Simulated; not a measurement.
# Y3S: a trial structure relaxed, part 2 of 2

Where does Y3S go from the start given, Cu3Pd type (P4/mmm, No. 123)?

DFT PBE, scalar-relativistic, plane waves, PAW.

## 4. Relaxing again on a mesh for the new cell

Input file input.yaml:

```yaml
crystal:
  lattice:
    - [5.3892322922, 0.0, 0.0]
    - [0.0, 5.3892322922, 0.0]
    - [0.0, 0.0, 3.6040447416]
  atoms:
    - { symbol: "Y", position: [0.0, 0.5, 0.5] }
    - { symbol: "Y", position: [0.5, 0.0, 0.5] }
    - { symbol: "Y", position: [0.5, 0.5, 0.0] }
    - { symbol: S, position: [0.0, 0.0, 0.0] }
basis:
  ecutwfc: 420
kpoints:
  mp_grid: { grid: [10, 10, 14] }
hamiltonian:
  xc: pbe
scf:
  occupations: { method: gaussian, width: 0.1 }
output:
  forces: true
  stress: true
  eigenvalues: true
  write_density: true
  write_potential: true
  elf: true
  volumetric_format: npy
relax:
  adjacent_minimum: "off"
  f_tol: 0.01
  max_steps: 80
  cell: { stress_tol: 0.05 }
```

Launch:

```console
$ dft run input.yaml --threads 1 --pin off --max-ram 2560MiB --backend cpu --events-out ev --progress --plain --runs-dir out
```

Output, shortened:

```text
Warning: RAYON_NUM_THREADS=1 ignored (pool sized by the plan → 1); use --threads N
[...]
Pseudopotentials: kind: paw
Pseudopotential: Y, paw, valence charge 11, recommended cutoff 420 eV (normal), Y.paw
Pseudopotential: S, paw, valence charge 6, recommended cutoff 420 eV (normal), S.paw
Functional definition: PBE
[...]
Crystal: 4 atoms, lattice volume = 104.675 Å³
Basis set: ecut = 420 eV, 2009 PW (Γ), exchange–correlation on 80×80×50 points (8 copies of the dense FFT grid, shifted against one another)
Bands: 24, of which v1, the nominal top of the filled ones, is band 20 counted from 1 (19 counted from 0)
Symmetry: 16 space group operations
Space group: P4/mmm (ITA 123), of the structure as read, at distance tolerance 4.7e-5 Å
k-points: 168 of 1400
[...]
SCF iter   1: F=—  HF=-12449.420628 eV  |F-HF|=—  |Δ(HF+E_count)|=         —  Δρ=4.50e-3  dr2=6.23e-2  ethr=1.77e-3  ⟨swp⟩=5.0  Hψ=15825  notcnv=0
[...]
  atom   2  Y     -0.00000000    -0.00000000    -0.00000000
  atom   3  Y      0.00000000    -0.00000000    -0.00000000
  atom   4  S      0.00000000     0.00000000     0.00000000
[...]
--- Stress (GPa, compression-positive) ---
        0.046885       0.000000       0.000000
        0.000000       0.046885       0.000000
        0.000000       0.000000      -0.045628
  P = ⅓ Tr σ = 0.0160 GPa (0.160 kbar)
--- Band table (eV; the first three rows and the last of 168) ---
[... band rows left out ...]
[...]
--- Relaxed structure (1 steps of the walk, 1 accepted, 1 SCFs on fresh bases) ---
  F+E_penalty+E_count = -12449.40568213 eV   max|allowed force component| = 7.139e-29 eV/Å   (the final SCF, on the basis selected at the relaxed cell)
  cell:  # Å, volume = 104.6752 Å³
    - [5.3892322922, 0.0, 0.0]
    - [0.0, 5.3892322922, 0.0]
    - [0.0, 0.0, 3.6040447416]
  atoms:
    - { symbol: Y, position: [0.0, 0.49999999999999994, 0.5] }
    - { symbol: Y, position: [0.49999999999999994, 0.0, 0.5] }
    - { symbol: Y, position: [0.49999999999999994, 0.49999999999999994, 0.0] }
    - { symbol: S, position: [0.0, 0.0, 0.0] }
```

Run time: 52 s. Hardware: 1 thread of Arm Neoverse V2, shared host; peak memory 0.58 GiB.

Relaxation path:

```csv
step,E - E(step 1) (eV/cell),largest force component (eV/Å),pressure (GPa),volume (Å³)
1,0.0000,0.0000,0.02,104.68
2,0.0000,0.0000,0.02,104.68
```

Step 1 is the start. Step 2 repeats the geometry before it on a plane-wave basis chosen anew for that cell, so its energy need not be comparable with the rows above.

|  | before | after | change |
| --- | --- | --- | --- |
| a (Å) | 5.389 | 5.389 | 0.0 % |
| b (Å) | 5.389 | 5.389 | 0.0 % |
| c (Å) | 3.604 | 3.604 | 0.0 % |
| volume (Å³/atom) | 26.17 | 26.17 | 0.0 % |
| shortest distance (Å) | 3.242 | 3.242 | 0.0 % |
| space group (0.01 Å) | P4/mmm | P4/mmm | same |

Forces and stress were held to the start's 16 operations: a distortion of lower symmetry was not tested.

Density in a lattice plane of the grid's cell (edges 5.39 and 3.60 Å, at 0.000 of the third edge), which holds Y and S.

Ten even steps from '0' (-0.02 e/Å³) to '9' (3.64 e/Å³):
```
122210000000000000001222
332210000000000000001223
221100000001110000000112
111000000123432100000011
000000001357875310000000
000000001589998510000000
000000002599999520000000
000000001589998510000000
000000001357875310000000
111000000123432100000011
221100000001110000000112
332210000000000000001223
122210000000000000001222
012211000000000000011221
```
Columns run along the first of these edges and rows up along the second, over one cell in 24 and 14 even steps from the bottom left corner. Atoms in the plane (fractional): Y at (0.50, 0.50), S at (0.00, 0.00).

ELF in the same plane.

Ten even steps from '0' (0.03) to '9' (0.88):
```
137998521122222112589973
789997410011211001479998
999986200124542100268999
999863101478987410136899
766531004899999840013566
222100027998789972000122
000000038996469983000000
222100027998789972000122
766531004899999840013566
999863101478987410136899
999986200124542100268999
789997410011211001479998
137998521122222112589973
005898532234443223589850
```
Columns run along the first of these edges and rows up along the second, over one cell in 24 and 14 even steps from the bottom left corner. Atoms in the plane (fractional): Y at (0.50, 0.50), S at (0.00, 0.00).

Both are smooth fields of the valence electrons: close to the nuclei they are not physical.

Maxima of ELF outside the ion cores: 0.88 in the shell around S, 0.8 Å from S; 0.68 between the atoms, 2.0 Å from Y.

## 5. Results

What follows sums up all 2 parts. Changes of volume or cell count from the first structure of part 1.

Formation energies count from the elements, computed with the same settings in runs not shown here.

```
                          quantity                                                                      value
                              cell  a = 5.389 Å, b = 5.389 Å, c = 3.604 Å, α = 90.00°, β = 90.00°, γ = 90.00°
                       space group                                                           P4/mmm (No. 123)
                            volume                                                              26.17 Å³/atom
                   gap on the mesh                                                               none (metal)
formation energy from the elements                                                             -0.332 eV/atom
```

The space group stayed P4/mmm, and from the first guess the volume went from 24.18 to 26.17 Å³/atom. With -0.33 eV/atom it lies under the elements, which doesn't yet make it stable against other compounds of them. Spin polarisation is off in the runs that give these values; a magnetic solution could lie lower.
